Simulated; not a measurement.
**BLYP/6-31G(d) (spherical functions) run of C3H9BO3 (trimethyl borate)**

Aim: the vertical singlet–triplet gap of C3H9BO3 (trimethyl borate) at BLYP/6-31G* (spherical functions), from 2 runs. 

The results are computed with an electronic-structure code.

54 further runs of the same task are left out: 54 set aside as unsound or not needed. Runs told in other sessions of the task aren't counted.

## 1. The system as given

C3H9BO3: 16 atoms, total charge 0, spin state singlet. As SMILES, `COB(OC)OC`. The coordinates come from a PBE0-D4/def2-TZVP relaxation.

Bond lengths: C1–O2 1.412 Å, O2–B3 1.363 Å, B3–O4 1.363 Å, O4–C5 1.412 Å, B3–O6 1.363 Å, O6–C7 1.412 Å, C1–H8 1.093 Å, C1–H9 1.093 Å, C1–H10 1.090 Å, C5–H11 1.093 Å, C5–H12 1.090 Å, C5–H13 1.093 Å, C7–H14 1.090 Å, C7–H15 1.093 Å, C7–H16 1.093 Å. Some angles: C1–O2–B3 120.2°, O2–B3–O4 120.0°, O2–B3–O6 120.0°, O4–B3–O6 120.0°, B3–O4–C5 120.2°, B3–O6–C7 120.2°, O2–C1–H8 111.3°, O2–C1–H9 111.3°, O2–C1–H10 107.6°, O4–C5–H11 111.3°.

## 2. The energy at BLYP/6-31G(d) (spherical functions)

The input, in.yaml:

```yaml
basis:
  gaussian:
    orbitals: 6-31G_st_-spherical.json
crystal:
  periodic: [false, false, false]
  atoms:
    - {symbol: C, position_ang: [1.447870, -1.887560, -0.352660]}
    - {symbol: O, position_ang: [0.682100, -1.066760, 0.503320]}
    - {symbol: B, position_ang: [-0.000010, -0.000060, 0.000010]}
    - {symbol: O, position_ang: [0.055870, 0.276970, -1.332890]}
    - {symbol: C, position_ang: [-0.649010, 1.381340, -1.858490]}
    - {symbol: O, position_ang: [-0.737990, 0.789670, 0.829590]}
    - {symbol: C, position_ang: [-0.798850, 0.506220, 2.211120]}
    - {symbol: H, position_ang: [0.822960, -2.352490, -1.119780]}
    - {symbol: H, position_ang: [2.235300, -1.315710, -0.850730]}
    - {symbol: H, position_ang: [1.903440, -2.666920, 0.258790]}
    - {symbol: H, position_ang: [-1.723480, 1.287510, -1.680110]}
    - {symbol: H, position_ang: [-0.465400, 1.408420, -2.932900]}
    - {symbol: H, position_ang: [-0.306990, 2.318880, -1.412170]}
    - {symbol: H, position_ang: [-1.437640, 1.258810, 2.674120]}
    - {symbol: H, position_ang: [0.193290, 0.546900, 2.668450]}
    - {symbol: H, position_ang: [-1.221450, -0.485240, 2.394340]}
magnetization:
  spin_polarized: false
  initial_magnetization: 0
hamiltonian:
  xc: {name: BLYP}
accuracy: high
output:
  orbitals: {seedname: orbitals}
```

The basis set 6-31G* is read from a file made from the Basis Set Exchange's data (not shown).

Started as:

```sh
$ dft run in.yaml --threads 1 --pin off --max-ram 3480MiB --events-out events.jsonl --progress --plain --runs-dir runs
```

Output:

```text
Warning: RAYON_NUM_THREADS=1 ignored (pool sized by the plan → 1); use --threads N
Functional definition: BLYP
  name "BLYP"
  parameter beta = 0.0042
  parameter a = 0.04918
  parameter b = 0.132
  parameter c = 0.2533
  parameter d = 0.349
  exchange = b88_x(beta = beta)
  correlation = lyp_c(a = a, b = b, c = c, d = d)
2911 factors; integrals over basis functions are off by at most 7.8e-9 eV
mean field evaluation 1: about -10061.0968 eV, gradient 8.1e1 eV
mean field evaluation 2: about -10041.2336 eV, gradient 1.3e2 eV
mean field evaluation 4: about -10074.6451 eV, gradient 5.6e0 eV
mean field evaluation 8: about -10074.7011 eV, gradient 4.3e-2 eV
mean field evaluation 16: about -10074.7011 eV, gradient 1.1e-5 eV
mean field -10074.70109220 eV, -370.2384362607 hartree, gradient 7.0e-8 eV, S^2 0.000000; 0 other end points of the search recorded, 0 dependent functions left out
reference -10074.70115370 eV, -370.2384385207 hartree; 28, 28 occupied and 88, 88 virtual orbitals, 2911 factors
Total energy: -10074.70115370 eV, -370.2384385207 hartree
```

Wall time 14 s (1 thread of Arm Neoverse V1, shared host); peak memory 0.39 GiB.

## 3. The triplet

The input, job.yaml:

```yaml
crystal:
  periodic: [false, false, false]
  atoms:
    - symbol: C
      position_ang: [1.447870, -1.887560, -0.352660]
    - symbol: O
      position_ang: [0.682100, -1.066760, 0.503320]
    - symbol: B
      position_ang: [-0.000010, -0.000060, 0.000010]
    - symbol: O
      position_ang: [0.055870, 0.276970, -1.332890]
    - symbol: C
      position_ang: [-0.649010, 1.381340, -1.858490]
    - symbol: O
      position_ang: [-0.737990, 0.789670, 0.829590]
    - symbol: C
      position_ang: [-0.798850, 0.506220, 2.211120]
    - symbol: H
      position_ang: [0.822960, -2.352490, -1.119780]
    - symbol: H
      position_ang: [2.235300, -1.315710, -0.850730]
    - symbol: H
      position_ang: [1.903440, -2.666920, 0.258790]
    - symbol: H
      position_ang: [-1.723480, 1.287510, -1.680110]
    - symbol: H
      position_ang: [-0.465400, 1.408420, -2.932900]
    - symbol: H
      position_ang: [-0.306990, 2.318880, -1.412170]
    - symbol: H
      position_ang: [-1.437640, 1.258810, 2.674120]
    - symbol: H
      position_ang: [0.193290, 0.546900, 2.668450]
    - symbol: H
      position_ang: [-1.221450, -0.485240, 2.394340]
basis:
  gaussian: {orbitals: 6-31G_st_-spherical.json}
magnetization: {spin_polarized: true, initial_magnetization: 2}
hamiltonian: {xc: {name: BLYP}}
accuracy: high
output: {orbitals: {seedname: orbitals}}
```

The basis set 6-31G* is read from a file made from the Basis Set Exchange's data (not shown).

Started as:

```sh
$ dft run job.yaml --threads 1 --pin off --max-ram 3480MiB --events-out events.jsonl --progress --plain --runs-dir runs
```

Output, shortened:

```text
Warning: RAYON_NUM_THREADS=1 ignored (pool sized by the plan → 1); use --threads N
[... 2 set-up lines as earlier in the session ...]
[...]
2911 factors; integrals over basis functions are off by at most 7.8e-9 eV
[...]
mean field -10067.14304758 eV, -369.9606832438 hartree, gradient 6.0e-8 eV, S^2 2.002227; 6 other end points of the search recorded, 0 dependent functions left out
reference -10067.14311278 eV, -369.9606856398 hartree; 29, 27 occupied and 87, 89 virtual orbitals, 2911 factors
Total energy: -10067.14311278 eV, -369.9606856398 hartree
```

It took 74 s on 1 thread of Arm Neoverse V1, shared host; peak memory 0.51 GiB.

## 4. Summary of results

At BLYP/6-31G* (spherical functions):

| quantity | value |
| --- | --- |
| singlet: total energy | -370.23844 Eh |
| singlet: HOMO energy | -6.01 eV |
| singlet: LUMO energy | 1.72 eV |
| singlet: HOMO–LUMO gap | 7.73 eV |
| triplet: total energy | -369.96069 Eh |
| triplet: ⟨S²⟩ | 2.002 |
| vertical energy of the triplet above the singlet | 7.558 eV |

**Reading.** At this shape the triplet lies 7.56 eV (174 kcal/mol) above the singlet.
